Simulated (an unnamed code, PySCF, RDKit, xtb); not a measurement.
# WN2H2ClF: ranking a sample of isomers, part 2 of 2

Which of a sample of isomers of WN2H2ClF is the most stable in the gas at 298.15 K, and what are its properties? The sample is small against all isomers, and the most stable one of this formula need not be in it. One structure proposed beforehand is put among the starts (marked given), to see whether the search confirms or beats it.

xtb, the unnamed code and PySCF; isolated molecules. Earlier steps stand in the parts before.

**11. c718ar at MP2/def2-TZVPP**

Contents of input.yaml:

```yaml
crystal:
  periodic: [false, false, false]
  atoms:
    - {symbol: Cl, position_ang: [0.626329, 1.898245, -1.577223]}
    - {symbol: F, position_ang: [-1.011760, -1.275492, -1.548284]}
    - {symbol: N, position_ang: [-1.168378, 0.511248, 0.760991]}
    - {symbol: "N", position_ang: [1.290768, -0.763313, 0.179651]}
    - {symbol: W, position_ang: [-0.106269, 0.000448, -0.515373]}
    - {symbol: H, position_ang: [-1.461219, 0.649337, 1.723519]}
    - {symbol: H, position_ang: [1.891729, -1.088474, 0.930918]}
basis:
  gaussian:
    orbitals: def2-TZVPP
correlation:
  method: mp2
  frozen_orbitals: {F: 1, "N": 1, W: 0, Cl: 5, H: 0}
```

Run with:

```sh
dft run input.yaml --threads 2 --pin off --max-ram 5220MiB --events-out events.jsonl --progress --plain --runs-dir runs
```

What it wrote:

```text
Warning: RAYON_NUM_THREADS=2 ignored (pool sized by the plan → 2); use --threads N
Functional definition: HF
  name "HF"
  exchange = exact_x
  correlation = 0
1387 factors; integrals over basis functions are off by at most 7.9e-4 eV
mean field evaluation 1: about -20007.0736 eV, gradient 7.3e1 eV
mean field evaluation 2: about -20007.3029 eV, gradient 7.3e1 eV
mean field evaluation 4: about -20017.1526 eV, gradient 8.9e0 eV
mean field evaluation 8: about -20017.3567 eV, gradient 8.9e-1 eV
mean field evaluation 16: about -20017.3602 eV, gradient 1.4e-6 eV
mean field -20017.36022950 eV, -735.6244201801 hartree, gradient 1.5e-6 eV, S^2 0.000000; 1 other end points of the search recorded, 0 dependent functions left out
8 core orbitals not correlated: weight in the atoms' cores, before any rotation towards them, 1.000 or more for the frozen orbitals, at most 0.000 for the correlated occupied ones
reference -20017.36022950 eV, -735.6244201801 hartree; 20, 20 occupied and 191, 191 virtual orbitals, 1387 factors
second order -37.42758230 eV of doubles, -0.00000000 eV of singles
Total energy: -20054.78781180 eV, -736.9998584601 hartree
```

Run time: 4.2 s. Hardware: 2 threads of Intel Xeon 6975P-C (Granite Rapids), shared host.

**12. c864 at CCSD(T)/def2-SVP**

Contents of input.yaml:

```yaml
crystal:
  periodic: [false, false, false]
  atoms:
    - {symbol: Cl, position_ang: [0.564680, 1.757823, -1.840560]}
    - {symbol: F, position_ang: [1.616037, -1.479375, -0.756473]}
    - {symbol: N, position_ang: [-0.318084, 0.166281, 1.130638]}
    - {symbol: N, position_ang: [-1.115436, -0.888648, -1.259374]}
    - {symbol: W, position_ang: [0.257915, -0.185405, -0.658907]}
    - {symbol: H, position_ang: [-1.227250, -0.059969, 1.522086]}
    - {symbol: H, position_ang: [0.283338, 0.621294, 1.816791]}
basis:
  gaussian:
    orbitals: def2-SVP
correlation:
  method: ccsd_t
  frozen_orbitals: {F: 1, "N": 1, W: 0, Cl: 5, H: 0}
```

Run with:

```sh
dft run input.yaml --threads 2 --pin off --max-ram 5220MiB --events-out events.jsonl --progress --plain --runs-dir runs
```

What it wrote (excerpt; [...] marks lines left out):

```text
Warning: RAYON_NUM_THREADS=2 ignored (pool sized by the plan → 2); use --threads N
[... 2 set-up lines as earlier in the session ...]
[...]
988 factors; integrals over basis functions are off by at most 9.9e-4 eV
[...]
mean field -20005.18250694 eV, -735.1768971304 hartree, gradient 2.0e-6 eV, S^2 0.000000; 0 other end points of the search recorded, 0 dependent functions left out; unrestricted orbitals would lower it
8 core orbitals not correlated: weight in the atoms' cores, before any rotation towards them, 1.000 or more for the frozen orbitals, at most 0.000 for the correlated occupied ones
reference -20005.18250694 eV, -735.1768971304 hartree; 20, 20 occupied and 74, 74 virtual orbitals, 988 factors
second order -28.66395179 eV of doubles, -0.00000000 eV of singles
cycle   1  -25.75019353 eV  change     2.9e0 eV  update   2.6e-1
[...]
cycle  12  -27.47903339 eV  change    5.5e-6 eV  update   1.3e-5
perturbative correction -1.17156698 eV, -0.0430542925 hartree
Total energy: -20033.83310731 eV, -736.2297872740 hartree
```

Wall time 8.4 s (2 threads of Intel Xeon 6975P-C (Granite Rapids), shared host).

For c864 the log finds that unrestricted Hartree-Fock orbitals lie lower, a sign to watch the closed-shell reference there.

**13. Putting it together**

Energies in kcal/mol from c718ar; G adds the thermal terms to the CCSD(T)/def2-SVP + MP2/def2-TZVPP - MP2/def2-SVP energy. The columns left of the relaxed level are at the tight-binding geometries, except for labels with r, relaxed at the screening level.

```csv
label,SMILES,spin,r2SCAN-D4/def2-SVP,PBE0-D4/def2-SVP,HF/def2-SVP,MP2/def2-SVP,CCSD(T)/def2-SVP + MP2/def2-TZVPP - MP2/def2-SVP,G,share at equilibrium,T1
c718ar,[NH][W]([NH])([F])[Cl] ‡,singlet,0.0,0.0,0.0,0.0,0.0,0.0,76.5 %,0.019
c864,[N][W]([NH2])([F])[Cl] ‡,singlet,7.5,0.5,-3.6,-7.7,0.2,0.7,23.5 %,0.020
```

‡ marks the bonded skeleton alone, with all bonds drawn single: no Lewis structure was assigned that passes a check against the bond lengths.

Lowest found: c718ar, `[NH][W]([NH])([F])[Cl]` ‡, a singlet of point group Cs. Bond lengths: Cl1–W5 2.295 Å, F2–W5 1.875 Å, N3–W5 1.737 Å, N4–W5 1.737 Å, N3–H6 1.016 Å, N4–H7 1.016 Å. Angles: Cl1–W5–F2 117.5°, Cl1–W5–N3 107.0°, Cl1–W5–N4 107.0°, F2–W5–N3 108.0°, F2–W5–N4 108.0°, N3–W5–N4 109.1°, W5–N3–H6 155.9°, W5–N4–H7 155.9°.

```xyz
7

Cl    0.6263    1.8982   -1.5772
F    -1.0118   -1.2755   -1.5483
N    -1.1684    0.5112    0.7610
N     1.2908   -0.7633    0.1797
W    -0.1063    0.0004   -0.5154
H    -1.4612    0.6493    1.7235
H     1.8917   -1.0885    0.9309
```

‡ marks the bonded skeleton alone, with all bonds drawn single: no Lewis structure was assigned that passes a check against the bond lengths.

**14. Density, orbitals and dipole (PBE0/def2-TZVPD)**

Contents of input.yaml:

```yaml
crystal:
  periodic: [false, false, false]
  atoms:
    - {symbol: Cl, position_ang: [0.626329, 1.898245, -1.577223]}
    - {symbol: F, position_ang: [-1.011760, -1.275492, -1.548284]}
    - {symbol: N, position_ang: [-1.168378, 0.511248, 0.760991]}
    - {symbol: N, position_ang: [1.290768, -0.763313, 0.179651]}
    - {symbol: W, position_ang: [-0.106269, 0.000448, -0.515373]}
    - {symbol: H, position_ang: [-1.461219, 0.649337, 1.723519]}
    - {symbol: H, position_ang: [1.891729, -1.088474, 0.930918]}
basis:
  gaussian:
    orbitals: def2-TZVPD
magnetization:
  spin_polarized: false
  initial_magnetization: 0
hamiltonian:
  xc: pbe0
output: {forces: true, orbitals: {seedname: orbitals}}
```

Run with:

```sh
dft run input.yaml --threads 2 --pin off --max-ram 5220MiB --events-out events.jsonl --progress --plain --runs-dir runs
```

What it wrote (excerpt; [...] marks lines left out):

```text
Warning: RAYON_NUM_THREADS=2 ignored (pool sized by the plan → 2); use --threads N
[... 2 set-up lines as earlier in the session ...]
[...]
1381 factors; their error is unknown
[...]
mean field -20074.80946897 eV, -737.7356407900 hartree, gradient 3.3e-5 eV, S^2 0.000000; 0 other end points of the search recorded, 0 dependent functions left out
[...]
reference -20074.80952586 eV, -737.7356428808 hartree; 28, 28 occupied and 193, 193 virtual orbitals, 1381 factors
Total energy: -20074.80952586 eV, -737.7356428808 hartree
Atom 0 at     0.626329     1.898245    -1.577223 Å, force    -0.095878    -0.209762     0.054315 eV/Å
Atom 1 at    -1.011760    -1.275492    -1.548284 Å, force     0.080141     0.136596     0.039500 eV/Å
Atom 2 at    -1.168378     0.511248     0.760991 Å, force    -0.183569     0.071733     0.199466 eV/Å
Atom 3 at     1.290768    -0.763313     0.179651 Å, force     0.220977    -0.137945     0.103922 eV/Å
Atom 4 at    -0.106269     0.000448    -0.515373 Å, force     0.060086     0.084950     0.068186 eV/Å
Atom 5 at    -1.461219     0.649337     1.723519 Å, force     0.120911    -0.056640    -0.270925 eV/Å
Atom 6 at     1.891729    -1.088474     0.930918 Å, force    -0.202667     0.111067    -0.194464 eV/Å
Dipole moment:     0.096767    -0.046685     0.511794 e Å
```

Wall time 5.1 s (2 threads of Intel Xeon 6975P-C (Granite Rapids), shared host); peak memory 0.64 GiB.

**15. Frequencies after a tight-binding relaxation (GFN2-xTB)**

Contents of start.xyz:

```xyz
7
c718ar
Cl     0.626329     1.898245    -1.577223
F     -1.011760    -1.275492    -1.548284
N     -1.168378     0.511248     0.760991
N      1.290768    -0.763313     0.179651
W     -0.106269     0.000448    -0.515373
H     -1.461219     0.649337     1.723519
H      1.891729    -1.088474     0.930918
```

Run with:

```sh
xtb start.xyz --gfn 2 --ohess tight
```

What it wrote (excerpt; [...] marks lines left out):

```text
* xtb version 6.7.1
[...]
          :  # basis functions                  34          :
[...]
          :  # electrons                        32          :
[...]
          :  Hamiltonian                  GFN2-xTB          :
[...]
          :  net charge                          0          :
          :  unpaired electrons                  0          :
[...]
   *** convergence criteria satisfied after 28 iterations ***
[...]
   *** GEOMETRY OPTIMIZATION CONVERGED AFTER 12 ITERATIONS ***
[...]
   *** convergence criteria satisfied after 4 iterations ***
[...]
         ::                     SUMMARY                     ::
         :::::::::::::::::::::::::::::::::::::::::::::::::::::
         :: total energy             -18.677259031612 Eh    ::
         :: gradient norm              0.000161658878 Eh/a0 ::
         :: HOMO-LUMO gap              2.110255799481 eV    ::
         ::.................................................::
         :: SCC energy               -18.773630086660 Eh    ::
         :: -> isotropic ES            0.002255510426 Eh    ::
         :: -> anisotropic ES          0.003242252851 Eh    ::
         :: -> anisotropic XC          0.007041173242 Eh    ::
         :: -> dispersion             -0.005184634603 Eh    ::
         :: repulsion energy           0.096371055049 Eh    ::
         :: add. restraining           0.000000000000 Eh    ::
         :: total charge              -0.000000000000 e     ::
         :::::::::::::::::::::::::::::::::::::::::::::::::::::
[...]
        16        2.0000           -0.3801006             -10.3431 (HOMO)
        17                         -0.3025502              -8.2328 (LUMO)
[...]
     #   Z          covCN         q      C6AA      α(0)
     1  17 Cl       0.865    -0.070   101.292    15.397
     2   9 F        0.757    -0.286    12.171     4.121
     3   7 N        1.743    -0.444    32.554     8.444
     4   7 N        1.743    -0.444    32.554     8.444
     5  74 W        3.390     0.829   420.593    45.232
     6   1 H        0.860     0.207     1.071     1.621
     7   1 H        0.860     0.207     1.071     1.621
[...]
          | TOTAL ENERGY              -18.677259031615 Eh   |
          | TOTAL ENTHALPY            -18.640494408193 Eh   |
          | TOTAL FREE ENERGY         -18.681566235631 Eh   |
          | GRADIENT NORM               0.000161638497 Eh/α |
[...]
```

**16. Electronic excitations (TD-CAM-B3LYP/def2-SVPD)**

An in-house driver calls PySCF's response routines at TD-CAM-B3LYP/def2-SVPD; it has no typed input.

What it wrote:

```text
coarse grid: 35736 points
cycle   1  E = -737.4214392488  dE = -1.260e+01  |g| = 9.596e-01  |ddm| = 7.770e+00
cycle   2  E = -737.0068060101  dE =  4.146e-01  |g| = 1.766e+00  |ddm| = 2.434e+00
cycle   3  E = -737.5719792377  dE = -5.652e-01  |g| = 3.250e-01  |ddm| = 1.607e+00
cycle   4  E = -737.5955229610  dE = -2.354e-02  |g| = 8.587e-02  |ddm| = 3.580e-01
cycle   5  E = -737.5966699883  dE = -1.147e-03  |g| = 3.682e-02  |ddm| = 8.571e-02
cycle   6  E = -737.5969265625  dE = -2.566e-04  |g| = 5.556e-03  |ddm| = 3.695e-02
cycle   7  E = -737.5969349188  dE = -8.356e-06  |g| = 1.756e-03  |ddm| = 9.285e-03
final grid: 71672 points
cycle   8  E = -737.5969134593  dE = -6.600e-07  |g| = 1.946e-03  |ddm| = 5.218e-03
cycle   9  E = -737.5969125976  dE =  8.617e-07  |g| = 2.871e-03  |ddm| = 5.048e-03
cycle  10  E = -737.5969143446  dE = -1.747e-06  |g| = 7.751e-04  |ddm| = 2.885e-03
cycle  11  E = -737.5969144788  dE = -1.342e-07  |g| = 1.009e-04  |ddm| = 8.041e-04
cycle  12  E = -737.5969144857  dE = -6.879e-09  |g| = 7.694e-05  |ddm| = 2.711e-04
cycle  13  E = -737.5969144880  dE = -2.309e-09  |g| = 2.719e-05  |ddm| = 1.582e-04
cycle  14  E = -737.5969144882  dE = -2.101e-10  |g| = 4.697e-06  |ddm| = 3.606e-05
converged SCF energy = -737.5969144882

Static polarisability (au): isotropic 68.349, principal 57.381 72.434 75.234

Singlet excitations
state   eV       nm        f      main configurations
  1   4.6882    264.5   0.01104   H->L 0.91
  2   4.9366    251.2   0.00241   H-1->L 0.50, H->L+1 0.41
  3   5.1187    242.2   0.01442   H->L+1 0.48, H-1->L 0.43
  4   5.2795    234.8   0.00056   H-2->L 0.92
  5   5.5076    225.1   0.00078   H->L+2 0.65, H->L+3 0.09
  6   5.8324    212.6   0.00002   H->L+3 0.51, H-1->L+1 0.32
  7   5.8446    212.1   0.00054   H-3->L 0.56, H-1->L+2 0.15, H-2->L+1 0.12
  8   6.2556    198.2   0.00173   H-1->L+2 0.64, H-2->L+1 0.25

Triplet excitations (Tamm-Dancoff, eV): 4.1319 4.5302 4.7676
```

The roots found:

```csv
excited state,energy (eV),strength
1,4.688,0.0110
2,4.937,0.0024
3,5.119,0.0144
4,5.279,0.0006
5,5.508,0.0008
6,5.832,0.0000
7,5.845,0.0005
8,6.256,0.0017
```

**17. The cation at the same geometry (PBE0/def2-TZVPD)**

Changes to input.yaml since step 14:

```diff
@@ -14,6 +14,6 @@
 magnetization:
-  spin_polarized: false
-  initial_magnetization: 0
+  spin_polarized: true
+  initial_magnetization: 1
+total_charge: 1
 hamiltonian:
   xc: pbe0
-output: {forces: true, orbitals: {seedname: orbitals}}
```

Run with:

```sh
dft run input.yaml --threads 2 --pin off --max-ram 5220MiB --events-out events.jsonl --progress --plain --runs-dir runs
```

What it wrote:

```text
Warning: RAYON_NUM_THREADS=2 ignored (pool sized by the plan → 2); use --threads N
[... 2 set-up lines as earlier in the session ...]
  parameter a = 0.25
  parameter kappa = 0.804
  parameter beta = 0.06672455060314922
  exchange = (1 - a)*pbe_x(kappa = kappa, mu = beta*pi^2/3) + a*exact_x
  correlation = pbe_c(beta = beta)
1381 factors; their error is unknown
mean field evaluation 1: about -20035.6807 eV, gradient 8.7e1 eV
mean field evaluation 2: about -19835.5139 eV, gradient 2.1e2 eV
mean field evaluation 4: about -20061.1213 eV, gradient 2.6e1 eV
mean field evaluation 8: about -20064.5527 eV, gradient 1.8e0 eV
mean field evaluation 16: about -20064.6693 eV, gradient 1.9e-1 eV
mean field evaluation 32: about -20064.6695 eV, gradient 2.9e-5 eV
mean field -20064.66947889 eV, -737.3630030277 hartree, gradient 8.0e-6 eV, S^2 0.809657; 6 other end points of the search recorded, 0 dependent functions left out
reference -20064.66952551 eV, -737.3630047410 hartree; 28, 27 occupied and 193, 194 virtual orbitals, 1381 factors
Total energy: -20064.66952551 eV, -737.3630047410 hartree
```

Wall time 16 s (2 threads of Intel Xeon 6975P-C (Granite Rapids), shared host); peak memory 0.83 GiB.

Difference from the parent: 10.14 eV.

**18. The anion at the same geometry (PBE0/def2-TZVPD)**

Changes to input.yaml since step 17:

```diff
@@ -13,2 +13,4 @@
     orbitals: def2-TZVPD
+hamiltonian:
+  xc: {name: PBE0}
 magnetization:
@@ -16,4 +18,4 @@
   initial_magnetization: 1
-total_charge: 1
-hamiltonian:
-  xc: pbe0
+scf:
+  lower_state_search: "off"
+total_charge: -1
```

Run with:

```sh
dft run input.yaml --threads 2 --pin off --max-ram 5220MiB --events-out events.jsonl --progress --plain --runs-dir runs
```

What it wrote (excerpt; [...] marks lines left out):

```text
Warning: RAYON_NUM_THREADS=2 ignored (pool sized by the plan → 2); use --threads N
[... 2 set-up lines as earlier in the session ...]
[...]
1381 factors; their error is unknown
[...]
mean field -20075.07463123 eV, -737.7453853233 hartree, gradient 8.4e-6 eV, S^2 0.754613; 0 other end points of the search recorded, 0 dependent functions left out
reference -20075.07469542 eV, -737.7453876825 hartree; 29, 28 occupied and 192, 193 virtual orbitals, 1381 factors
Total energy: -20075.07469542 eV, -737.7453876825 hartree
Checks for a lower state left out: stability, starts, cluster_reference, orbital_swaps, neighbouring_geometries, increment
```

It took 5.4 s on 2 threads of Intel Xeon 6975P-C (Granite Rapids), shared host; peak memory 0.73 GiB.

Parent less the species with the added electron: 0.27 eV.

**19. The triplet at the same geometry (PBE0/def2-TZVPD)**

Contents of input.yaml:

```yaml
crystal:
  periodic: [false, false, false]
  atoms:
    - {symbol: Cl, position_ang: [0.626329, 1.898245, -1.577223]}
    - {symbol: F, position_ang: [-1.011760, -1.275492, -1.548284]}
    - {symbol: N, position_ang: [-1.168378, 0.511248, 0.760991]}
    - {symbol: "N", position_ang: [1.290768, -0.763313, 0.179651]}
    - {symbol: W, position_ang: [-0.106269, 0.000448, -0.515373]}
    - {symbol: H, position_ang: [-1.461219, 0.649337, 1.723519]}
    - {symbol: H, position_ang: [1.891729, -1.088474, 0.930918]}
basis:
  gaussian: {orbitals: def2-TZVPD}
magnetization: {spin_polarized: true, initial_magnetization: 2}
hamiltonian: {xc: pbe0}
```

Run with:

```sh
dft run input.yaml --threads 2 --pin off --max-ram 5220MiB --events-out events.jsonl --progress --plain --runs-dir runs
```

What it wrote (excerpt; [...] marks lines left out):

```text
Warning: RAYON_NUM_THREADS=2 ignored (pool sized by the plan → 2); use --threads N
[... 7 set-up lines as earlier in the session ...]
1381 factors; their error is unknown
mean field evaluation 1: about -20048.7750 eV, gradient 7.2e1 eV
mean field evaluation 2: about -19898.3517 eV, gradient 1.8e2 eV
mean field evaluation 4: about -20068.4945 eV, gradient 2.2e1 eV
mean field evaluation 8: about -20070.7771 eV, gradient 7.2e-1 eV
mean field evaluation 16: about -20070.8443 eV, gradient 3.0e-2 eV
mean field evaluation 32: about -20070.8443 eV, gradient 2.0e-4 eV
mean field -20070.84431547 eV, -737.5899240866 hartree, gradient 2.2e-5 eV, S^2 2.022535; 6 other end points of the search recorded, 0 dependent functions left out
reference -20070.84437793 eV, -737.5899263820 hartree; 29, 27 occupied and 192, 194 virtual orbitals, 1381 factors
Total energy: -20070.84437793 eV, -737.5899263820 hartree
```

Run time: 24 s. Hardware: 2 threads of Intel Xeon 6975P-C (Granite Rapids), shared host; peak memory 1.1 GiB.

It lies 3.97 eV above the singlet.

**20. Results**

This closing draws on all 2 parts.

| quantity | value |
| --- | --- |
| lowest structure found | [NH][W]([NH])([F])[Cl] ‡, singlet, Cs |
| next finalist | [N][W]([NH2])([F])[Cl] ‡, singlet, 0.7 kcal/mol higher in G |
| share at equilibrium, among the finalists | 76.5 % |
| funnel | 7 starts, 3 minima at GFN2-xTB, 4 screening runs, 1 rescued, 3 relaxed, 2 ranked |
| harmonic wavenumbers, lowest and highest (PBE0-D4/def2-SVP) | 140 and 3666 cm⁻¹ |
| rotational constants, same geometry | 0.1192, 0.0634, 0.06018 cm⁻¹ |
| dipole moment (PBE0/def2-TZVPD) | 2.51 D |
| HOMO energy (PBE0/def2-TZVPD) | -8.25 eV |
| LUMO energy (PBE0/def2-TZVPD) | -2.04 eV |
| HOMO–LUMO gap (PBE0/def2-TZVPD) | 6.21 eV |
| lowest excitation (TD-CAM-B3LYP/def2-SVPD) | 4.69 eV (f = 0.011) |
| strongest of the states computed, same level | 5.12 eV (f = 0.014) |
| lowest triplet excitation, same level, Tamm-Dancoff | 4.13 eV |
| vertical ionisation energy | 10.14 eV |
| vertical electron affinity | 0.27 eV |
| vertical triplet less singlet | +3.97 eV |

In words: The search ends on `[NH][W]([NH])([F])[Cl]` ‡. Its margin of 0.7 kcal/mol is inside the likely error of CCSD(T)/def2-SVP + MP2/def2-TZVPP - MP2/def2-SVP with harmonic terms (about 1.5 kcal/mol), so the order of the first two is not settled. r2SCAN-D4/def2-SVP and PBE0-D4/def2-SVP already put its bonding pattern lowest among the structures in one piece; HF/def2-SVP and MP2/def2-SVP favour the singlet [N][W]([NH2])([F])[Cl] ‡. Spin-orbit coupling, which matters for elements this heavy, is left out. The structure proposed beforehand is the winner. The search is not exhaustive (a finite list of starts, one conformer a finalist), so a lower isomer can't be ruled out. Only 1 drawn pattern was tried, so whole families of isomers are missing, and the result ranks this sample alone.

‡ marks the bonded skeleton alone, with all bonds drawn single: no Lewis structure was assigned that passes a check against the bond lengths.
